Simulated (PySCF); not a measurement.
# C₄H₆F₂O₂: a tour of settings

Aim: see how C₄H₆F₂O₂ (`F[C@@H]1OCC[C@@H](F)O1`) answers to the choice of functional, basis, grid and SCF options.

Computed with PySCF 2.14.0, with density-fitted response routines of our own, on a single molecule, in the gas phase or a continuum. Atoms count from 0, in the outputs and in this text.

### 1 Starting geometry

14 atoms, charge 0, multiplicity 1; geometry from: GFN2-xTB.

Bonds of the start (Å): F0–C1 1.39, C1–O2 1.36, O2–C3 1.43, C3–C4 1.53, C4–C5 1.53, C5–F6 1.36, C5–O7 1.41, O7–C1 1.37, C1–H8 1.10, C3–H9 1.09, C3–H10 1.10, C4–H11 1.09, C4–H12 1.09, C5–H13 1.10.

### 2 Spin-spin couplings: KT2/6-31G in methanol

Job settings and geometry (Å):

```
{"job": {"kind": "j", "xc": "KT2", "basis": "6-31G", "solvent": "methanol", "scf": {"level_shift": 0.3}}, "charge": 0, "multiplicity": 1}
F      2.116584    -0.140792     0.657647
C      1.478239     0.158693    -0.544307
O      0.770239     1.305057    -0.391198
C     -0.333684     1.166264     0.504042
C     -1.225692     0.010529     0.057115
C     -0.336551    -1.219899    -0.098867
F     -1.018481    -2.222811    -0.707231
O      0.766539    -0.939749    -0.934933
H      2.266329     0.328901    -1.287581
H     -0.856495     2.121560     0.466699
H      0.042567     0.994281     1.520142
H     -2.015303    -0.181828     0.781076
H     -1.667789     0.231730    -0.916211
H      0.012821    -1.612411     0.871441
```

Level: KT2/6-31G indirect spin-spin coupling, non-relativistic, IEF-PCM methanol.

Run with:

```sh
$ OMP_NUM_THREADS=1 python probes_run.py task.json out
```

This one command runs all jobs of the session in turn.

Log:

```text
final grid: 122688 points
cycle   1  E = -513.1387452288  dE =  1.525e+00  |g| = 1.240e+00  |ddm| = 3.521e+00
cycle   2  E = -513.1491424677  dE = -1.040e-02  |g| = 1.362e+00  |ddm| = 2.108e+00
cycle   3  E = -513.4400747169  dE = -2.909e-01  |g| = 3.578e-01  |ddm| = 6.675e-01
cycle   4  E = -513.4647126080  dE = -2.464e-02  |g| = 9.342e-02  |ddm| = 2.373e-01
cycle   5  E = -513.4663982348  dE = -1.686e-03  |g| = 2.121e-02  |ddm| = 9.049e-02
cycle   6  E = -513.4664977110  dE = -9.948e-05  |g| = 4.634e-03  |ddm| = 2.657e-02
cycle   7  E = -513.4665044033  dE = -6.692e-06  |g| = 1.455e-03  |ddm| = 6.800e-03
cycle   8  E = -513.4665051323  dE = -7.291e-07  |g| = 5.400e-04  |ddm| = 2.716e-03
cycle   9  E = -513.4665052165  dE = -8.421e-08  |g| = 1.910e-04  |ddm| = 1.038e-03
cycle  10  E = -513.4665052307  dE = -1.411e-08  |g| = 5.266e-05  |ddm| = 3.829e-04
cycle  11  E = -513.4665052322  dE = -1.552e-09  |g| = 2.308e-05  |ddm| = 1.506e-04
cycle  12  E = -513.4665052325  dE = -2.753e-10  |g| = 1.191e-05  |ddm| = 6.204e-05
level shift removed, Fock matrix diagonalised once more
converged SCF energy = -513.4665052325

Indirect spin-spin couplings (Hz)
  i      j    bonds     total        FC       PSO       DSO        SD
  0 F    1 C    1   -326.907  -332.730    -7.112     1.443    11.491
  0 F    2 O    2     -9.721    -5.849     2.856    -0.058    -6.670
  0 F    3 C    3      4.475     4.747    -0.368     0.095     0.001
  0 F    4 C    4      1.542     1.593     0.178    -0.095    -0.134
  0 F    5 C    3      2.569     3.483    -1.117     0.203     0.001
  0 F    6 F    4      6.418     1.256     7.764    -0.934    -1.668
  0 F    7 O    2    -10.421    -5.982     2.284    -0.083    -6.640
  0 F    8 H    2     72.999    77.565    -0.186    -0.205    -4.175
  0 F    9 H    4     -2.015    -0.620     0.216    -1.386    -0.225
  0 F   10 H    4      1.036     0.578    -0.771     1.482    -0.254
  0 F   11 H    5     -0.560     0.057     0.392    -0.881    -0.128
  0 F   12 H    5     -0.271     0.329     0.908    -1.374    -0.135
  0 F   13 H    4      0.464     0.005    -0.762     1.507    -0.285
  1 C    2 O    1     34.012    30.722     3.520    -0.230         -
  1 C    3 C    2     -2.897    -2.788    -0.155     0.046         -
  1 C    4 C    3      1.743     1.758    -0.059     0.044         -
  1 C    5 C    2     -2.045    -2.046    -0.082     0.083         -
  1 C    6 F    3      6.463     4.642     1.092    -0.314     1.044
  1 C    7 O    1     32.056    29.323     2.972    -0.239         -
  1 C    8 H    1    217.986   216.328    -0.060     1.717         -
  1 C    9 H    3      8.342     8.695     0.135    -0.488         -
  1 C   10 H    3      1.477     1.568    -0.192     0.100         -
  1 C   11 H    4     -0.783    -0.517     0.079    -0.346         -
  1 C   12 H    4     -0.378    -0.306    -0.027    -0.045         -
  1 C   13 H    3      0.319     0.363    -0.142     0.098         -
  2 O    3 C    1     19.739    21.099    -1.181    -0.179         -
  2 O    4 C    2     -0.766    -0.669    -0.067    -0.030         -
  2 O    5 C    3     -2.090    -2.214     0.148    -0.024         -
  2 O    6 F    4     -1.027    -1.112     0.056     0.147    -0.117
  2 O    8 H    2    -21.516   -21.752     0.261    -0.025         -
  2 O    9 H    2    -13.083   -12.433    -0.607    -0.044         -
  2 O   10 H    2     -2.109    -1.677    -0.409    -0.022         -
  2 O   11 H    3     -2.269    -2.467    -0.017     0.215         -
  2 O   12 H    3     -0.344    -0.145    -0.129    -0.071         -
  3 C    4 C    1     33.154    33.259    -0.386     0.281         -
  3 C    5 C    2     -1.293    -1.336    -0.060     0.102         -
  3 C    6 F    3      8.037     7.623     0.254    -0.251     0.410
  3 C    7 O    3      0.082    -0.002     0.096    -0.011         -
  3 C    8 H    3      6.693     7.127     0.146    -0.580         -
  3 C    9 H    1    170.029   168.842     0.070     1.116         -
  3 C   10 H    1    165.276   163.966     0.089     1.221         -
  3 C   11 H    2     -0.865    -1.064     0.185     0.014         -
  3 C   12 H    2     -5.365    -5.410    -0.009     0.054         -
  3 C   13 H    3      0.532     0.451    -0.056     0.137         -
  4 C    5 C    1     39.864    40.461    -0.939     0.343         -
  4 C    6 F    2     20.815    21.311    -1.729     0.101     1.132
  4 C    7 O    2     -0.645    -0.637     0.024    -0.031         -
  4 C    8 H    4     -1.338    -1.060     0.138    -0.416         -
  4 C    9 H    2     -3.173    -3.204     0.063    -0.032         -
  4 C   10 H    2     -0.928    -0.992     0.021     0.043         -
  4 C   11 H    1    156.160   154.287     0.766     1.107         -
  4 C   12 H    1    158.360   156.428     0.740     1.192         -
  4 C   13 H    2      5.783     5.779    -0.059     0.063         -
  5 C    6 F    1   -263.225  -276.057    -1.102     1.322    12.613
  5 C    7 O    1     20.211    19.772     0.663    -0.224         -
  5 C    8 H    3      6.280     6.632     0.143    -0.495         -
  5 C    9 H    3      9.390     9.521     0.181    -0.311         -
  5 C   10 H    3      1.779     1.518    -0.001     0.262         -
  5 C   11 H    2     -3.463    -3.542    -0.090     0.169         -
  5 C   12 H    2     -6.966    -7.137    -0.054     0.225         -
  5 C   13 H    1    194.298   193.018    -0.351     1.631         -
  6 F    7 O    2    -49.797   -38.470    -6.808    -0.110    -4.409
  6 F    8 H    4      0.175     0.516     0.949    -1.439     0.149
  6 F    9 H    4      4.992     5.372     0.785    -1.287     0.122
  6 F   10 H    4     -2.400    -1.997     0.573    -1.045     0.068
  6 F   11 H    3     -1.141    -2.189     1.368    -0.087    -0.234
  6 F   12 H    3      8.890     8.986    -0.064     0.449    -0.481
  6 F   13 H    2     58.044    60.297     2.223    -0.240    -4.236
  7 O    8 H    2    -21.394   -21.534     0.200    -0.060         -
  7 O    9 H    4      0.291     0.090    -0.010     0.212         -
  7 O   10 H    4     -0.178    -0.185    -0.072     0.079         -
  7 O   11 H    3     -1.092    -1.350     0.035     0.223         -
  7 O   12 H    3     -1.098    -0.972    -0.048    -0.078         -
  7 O   13 H    2     -5.289    -5.264     0.035    -0.060         -
  8 H    9 H    4     -1.975    -0.655     0.699    -2.019         -
  8 H   10 H    4     -2.655    -1.244     0.655    -2.066         -
  8 H   11 H    5      1.039     2.318     0.753    -2.031         -
  8 H   13 H    4     -2.166    -0.861     0.664    -1.968         -
  9 H   10 H    2    -19.065   -18.187     0.828    -1.706         -
  9 H   11 H    3      1.308     1.551     0.218    -0.461         -
  9 H   12 H    3      6.162     6.067    -0.032     0.128         -
  9 H   13 H    4     -1.854    -1.014     0.646    -1.486         -
 10 H   11 H    3      2.481     2.300    -0.015     0.197         -
 10 H   12 H    3     13.401    14.856     0.968    -2.423         -
 10 H   13 H    4      0.537    -0.502    -0.612     1.651         -
 11 H   12 H    2    -19.911   -19.124     0.935    -1.722         -
 11 H   13 H    3      2.865     2.540    -0.041     0.367         -
 12 H   13 H    3      9.598    11.060     0.994    -2.455         -
```

It took 11 s on 1 thread of Arm Neoverse V2, shared host; peak memory 0.61 GiB.

The basis is not made for couplings: without tight functions at the nuclei these values are rough.

Beyond four bonds or across contacts, the largest of 1 Hz or more: H8–H11 1.0 Hz.

Couplings of 1 Hz or more over one to four bonds, nine at most for each number (isotopes 13C, 19F, 1H, 17O):

| pair | bonds | J (Hz) | Fermi contact (Hz) | dihedral (°) |
| --- | --- | --- | --- | --- |
| F0–C1 | 1 | -326.9 | -332.7 | – |
| C5–F6 | 1 | -263.2 | -276.1 | – |
| C1–H8 | 1 | 218.0 | 216.3 | – |
| C5–H13 | 1 | 194.3 | 193.0 | – |
| C3–H9 | 1 | 170.0 | 168.8 | – |
| C3–H10 | 1 | 165.3 | 164.0 | – |
| C4–H12 | 1 | 158.4 | 156.4 | – |
| C4–H11 | 1 | 156.2 | 154.3 | – |
| C4–C5 | 1 | 39.9 | 40.5 | – |
| F0–H8 | 2 | 73.0 | 77.6 | – |
| F6–H13 | 2 | 58.0 | 60.3 | – |
| F6–O7 | 2 | -49.8 | -38.5 | – |
| O2–H8 | 2 | -21.5 | -21.8 | – |
| O7–H8 | 2 | -21.4 | -21.5 | – |
| C4–F6 | 2 | 20.8 | 21.3 | – |
| H11–H12 | 2 | -19.9 | -19.1 | – |
| H9–H10 | 2 | -19.1 | -18.2 | – |
| O2–H9 | 2 | -13.1 | -12.4 | – |
| H10–H12 | 3 | 13.4 | 14.9 | 175 |
| H12–H13 | 3 | 9.6 | 11.1 | -170 |
| C5–H9 | 3 | 9.4 | 9.5 | 170 |
| F6–H12 | 3 | 8.9 | 9.0 | -51 |
| C1–H9 | 3 | 8.3 | 8.7 | -175 |
| C3–F6 | 3 | 8.0 | 7.6 | -170 |
| C3–H8 | 3 | 6.7 | 7.1 | 177 |
| C1–F6 | 3 | 6.5 | 4.6 | 173 |
| C5–H8 | 3 | 6.3 | 6.6 | -176 |
| F0–F6 | 4 | 6.4 | 1.3 | – |
| F6–H9 | 4 | 5.0 | 5.4 | – |
| H8–H10 | 4 | -2.7 | -1.2 | – |
| F6–H10 | 4 | -2.4 | -2.0 | – |
| H8–H13 | 4 | -2.2 | -0.9 | – |
| F0–H9 | 4 | -2.0 | -0.6 | – |
| H8–H9 | 4 | -2.0 | -0.7 | – |
| H9–H13 | 4 | -1.9 | -1.0 | – |
| F0–C4 | 4 | 1.5 | 1.6 | – |

The spin-dipole term was solved for some atoms only; pairs without it lack that part.

The response was solved for the nuclei of C, F, H alone, so couplings that need other nuclei can be missing.

Quadrupole couplings from the field gradients of the same density:

| atom | isotope | eQq/h (MHz) | η |
| --- | --- | --- | --- |
| O7 | 17O | 10.9 | 0.90 |
| O2 | 17O | 10.5 | 0.99 |

### 3 Spin-spin couplings: B97-D/LANL2DZ

The job, as its differences from that of step 2:

```diff
@@ -1,2 +1,2 @@
-{"job": {"kind": "j", "xc": "KT2", "basis": "6-31G", "solvent": "methanol", "scf": {"level_shift": 0.3}}, "charge": 0, "multiplicity": 1}
+{"job": {"kind": "j", "xc": "B97-D", "basis": "LANL2DZ", "scf": {"aux": "cc-pvdz-ri", "max_cycle": 78}}, "charge": 0, "multiplicity": 1}
 F      2.116584    -0.140792     0.657647
```

With the program's defaults for keys left out, this is: B97-D/LANL2DZ indirect spin-spin coupling, non-relativistic, gas phase.

Log:

```text
final grid: 122688 points
cycle   1  E = -505.5765576141  dE =  1.425e+00  |g| = 1.102e+00  |ddm| = 3.897e+00
cycle   2  E = -505.0267752166  dE =  5.498e-01  |g| = 2.033e+00  |ddm| = 3.077e+00
cycle   3  E = -505.8254514015  dE = -7.987e-01  |g| = 1.179e-01  |ddm| = 2.046e+00
cycle   4  E = -505.8280363213  dE = -2.585e-03  |g| = 6.411e-02  |ddm| = 1.815e-01
cycle   5  E = -505.8288378298  dE = -8.015e-04  |g| = 1.791e-02  |ddm| = 6.844e-02
cycle   6  E = -505.8289027552  dE = -6.493e-05  |g| = 4.424e-03  |ddm| = 2.031e-02
cycle   7  E = -505.8289065257  dE = -3.771e-06  |g| = 1.806e-03  |ddm| = 5.992e-03
cycle   8  E = -505.8289071640  dE = -6.383e-07  |g| = 2.925e-04  |ddm| = 1.913e-03
cycle   9  E = -505.8289071817  dE = -1.772e-08  |g| = 8.858e-05  |ddm| = 4.245e-04
cycle  10  E = -505.8289071837  dE = -1.996e-09  |g| = 2.122e-05  |ddm| = 1.457e-04
cycle  11  E = -505.8289071838  dE = -7.401e-11  |g| = 1.346e-05  |ddm| = 3.267e-05
converged SCF energy = -505.8289071838

Indirect spin-spin couplings (Hz)
  i      j    bonds     total        FC       PSO       DSO        SD
  0 F    1 C    1   -346.762  -350.935    -9.297     1.439    12.031
  0 F    2 O    2    -10.783    -7.218     2.647    -0.058    -6.154
  0 F    3 C    3      6.035     6.434    -0.413     0.097    -0.083
  0 F    4 C    4      2.238     2.273     0.183    -0.094    -0.125
  0 F    5 C    3      4.226     5.289    -1.205     0.205    -0.063
  0 F    6 F    4      6.725     2.101     7.116    -0.931    -1.560
  0 F    7 O    2    -11.711    -7.384     2.013    -0.083    -6.257
  0 F    8 H    2     72.420    75.069     1.351    -0.182    -3.818
  0 F    9 H    4     -1.189     0.169     0.240    -1.378    -0.220
  0 F   10 H    4      4.132     3.628    -0.726     1.491    -0.260
  0 F   11 H    5     -0.403     0.232     0.372    -0.877    -0.131
  0 F   13 H    4      3.456     2.997    -0.768     1.510    -0.283
  1 C    2 O    1     33.724    29.653     4.301    -0.229         -
  1 C    3 C    2     -2.423    -2.280    -0.188     0.045         -
  1 C    4 C    3      1.511     1.532    -0.065     0.044         -
  1 C    5 C    2     -1.414    -1.397    -0.100     0.082         -
  1 C    6 F    3      9.833     8.088     1.156    -0.314     0.904
  1 C    7 O    1     32.452    28.922     3.767    -0.237         -
  1 C    8 H    1    212.319   210.758    -0.168     1.730         -
  1 C    9 H    3      6.544     6.917     0.113    -0.487         -
  1 C   10 H    3      1.179     1.298    -0.221     0.103         -
  1 C   11 H    4     -0.766    -0.456     0.035    -0.345         -
  1 C   12 H    4     -0.337    -0.243    -0.049    -0.045         -
  1 C   13 H    3      0.287     0.360    -0.172     0.099         -
  2 O    3 C    1     20.853    21.994    -0.965    -0.176         -
  2 O    4 C    2     -0.865    -0.753    -0.082    -0.029         -
  2 O    5 C    3     -2.181    -2.315     0.158    -0.024         -
  2 O    6 F    4     -1.312    -1.443     0.061     0.147    -0.077
  2 O    8 H    2    -20.077   -20.301     0.251    -0.027         -
  2 O    9 H    2    -11.422   -10.655    -0.722    -0.045         -
  2 O   10 H    2     -1.872    -1.328    -0.522    -0.022         -
  2 O   11 H    3     -2.214    -2.397    -0.032     0.215         -
  2 O   12 H    3     -0.569    -0.382    -0.117    -0.070         -
  3 C    4 C    1     41.592    41.981    -0.672     0.282         -
  3 C    5 C    2     -1.593    -1.615    -0.081     0.103         -
  3 C    6 F    3      8.889     8.534     0.319    -0.250     0.286
  3 C    7 O    3     -0.002    -0.091     0.101    -0.011         -
  3 C    8 H    3      5.588     6.046     0.119    -0.578         -
  3 C    9 H    1    163.829   162.830    -0.131     1.130         -
  3 C   10 H    1    158.121   157.015    -0.134     1.240         -
  3 C   11 H    2     -0.259    -0.380     0.105     0.017         -
  3 C   12 H    2     -5.356    -5.346    -0.065     0.055         -
  3 C   13 H    3      0.744     0.669    -0.063     0.138         -
  4 C    5 C    1     48.532    49.475    -1.288     0.345         -
  4 C    6 F    2     22.643    23.477    -2.039     0.102     1.103
  4 C    7 O    2     -0.725    -0.704     0.010    -0.031         -
  4 C    8 H    4     -1.166    -0.875     0.123    -0.413         -
  4 C    9 H    2     -3.194    -3.156    -0.008    -0.030         -
  4 C   10 H    2     -0.895    -0.917    -0.022     0.044         -
  4 C   11 H    1    149.261   147.640     0.497     1.124         -
  4 C   12 H    1    149.691   148.131     0.364     1.196         -
  4 C   13 H    2      5.127     5.164    -0.100     0.063         -
  5 C    6 F    1   -266.599  -275.202    -6.092     1.305    13.391
  5 C    7 O    1     20.692    19.757     1.157    -0.222         -
  5 C    8 H    3      5.111     5.476     0.129    -0.494         -
  5 C    9 H    3      8.138     8.295     0.152    -0.309         -
  5 C   10 H    3      1.897     1.635    -0.004     0.265         -
  5 C   11 H    2     -3.385    -3.433    -0.126     0.174         -
  5 C   12 H    2     -7.434    -7.567    -0.095     0.228         -
  5 C   13 H    1    184.681   183.504    -0.475     1.652         -
  6 F    7 O    2    -67.938   -57.007    -6.797    -0.109    -4.026
  6 F    9 H    4      4.848     5.186     0.797    -1.284     0.150
  6 F   10 H    4     -1.479    -1.175     0.620    -1.042     0.119
  6 F   11 H    3     -0.282    -1.394     1.459    -0.080    -0.267
  6 F   12 H    3     10.876    10.834     0.084     0.456    -0.498
  6 F   13 H    2     54.488    54.787     3.765    -0.225    -3.838
  7 O    8 H    2    -19.703   -19.842     0.201    -0.062         -
  7 O    9 H    4      0.306     0.097    -0.002     0.211         -
  7 O   10 H    4     -0.297    -0.266    -0.109     0.078         -
  7 O   11 H    3     -0.928    -1.157     0.007     0.222         -
  7 O   12 H    3     -1.258    -1.153    -0.027    -0.078         -
  7 O   13 H    2     -4.656    -4.541    -0.055    -0.061         -
  8 H    9 H    4     -2.312    -0.893     0.590    -2.009         -
  8 H   10 H    4     -2.432    -0.932     0.552    -2.052         -
  8 H   11 H    5      0.312     1.708     0.628    -2.024         -
  8 H   12 H    5     -0.274     0.516     0.320    -1.109         -
  8 H   13 H    4     -2.127    -0.730     0.558    -1.955         -
  9 H   10 H    2    -15.049   -14.001     0.641    -1.688         -
  9 H   11 H    3      1.446     1.728     0.177    -0.459         -
  9 H   12 H    3      5.153     5.052    -0.031     0.132         -
  9 H   13 H    4     -1.459    -0.496     0.520    -1.483         -
 10 H   11 H    3      2.658     2.466    -0.006     0.198         -
 10 H   12 H    3     10.298    11.955     0.763    -2.420         -
 10 H   13 H    4      1.222     0.108    -0.538     1.651         -
 11 H   12 H    2    -15.358   -14.445     0.795    -1.708         -
 11 H   13 H    3      2.884     2.567    -0.051     0.369         -
 12 H   13 H    3      7.355     9.030     0.773    -2.448         -
```

Wall time 12 s (1 thread of Arm Neoverse V2, shared host); peak memory 0.62 GiB.

The run ended normally, but its values are not to be used for the molecule: the fitting basis cc-pvdz-ri is not made for Coulomb and exchange fitting here.

(Part 1 of 2 ends here.)
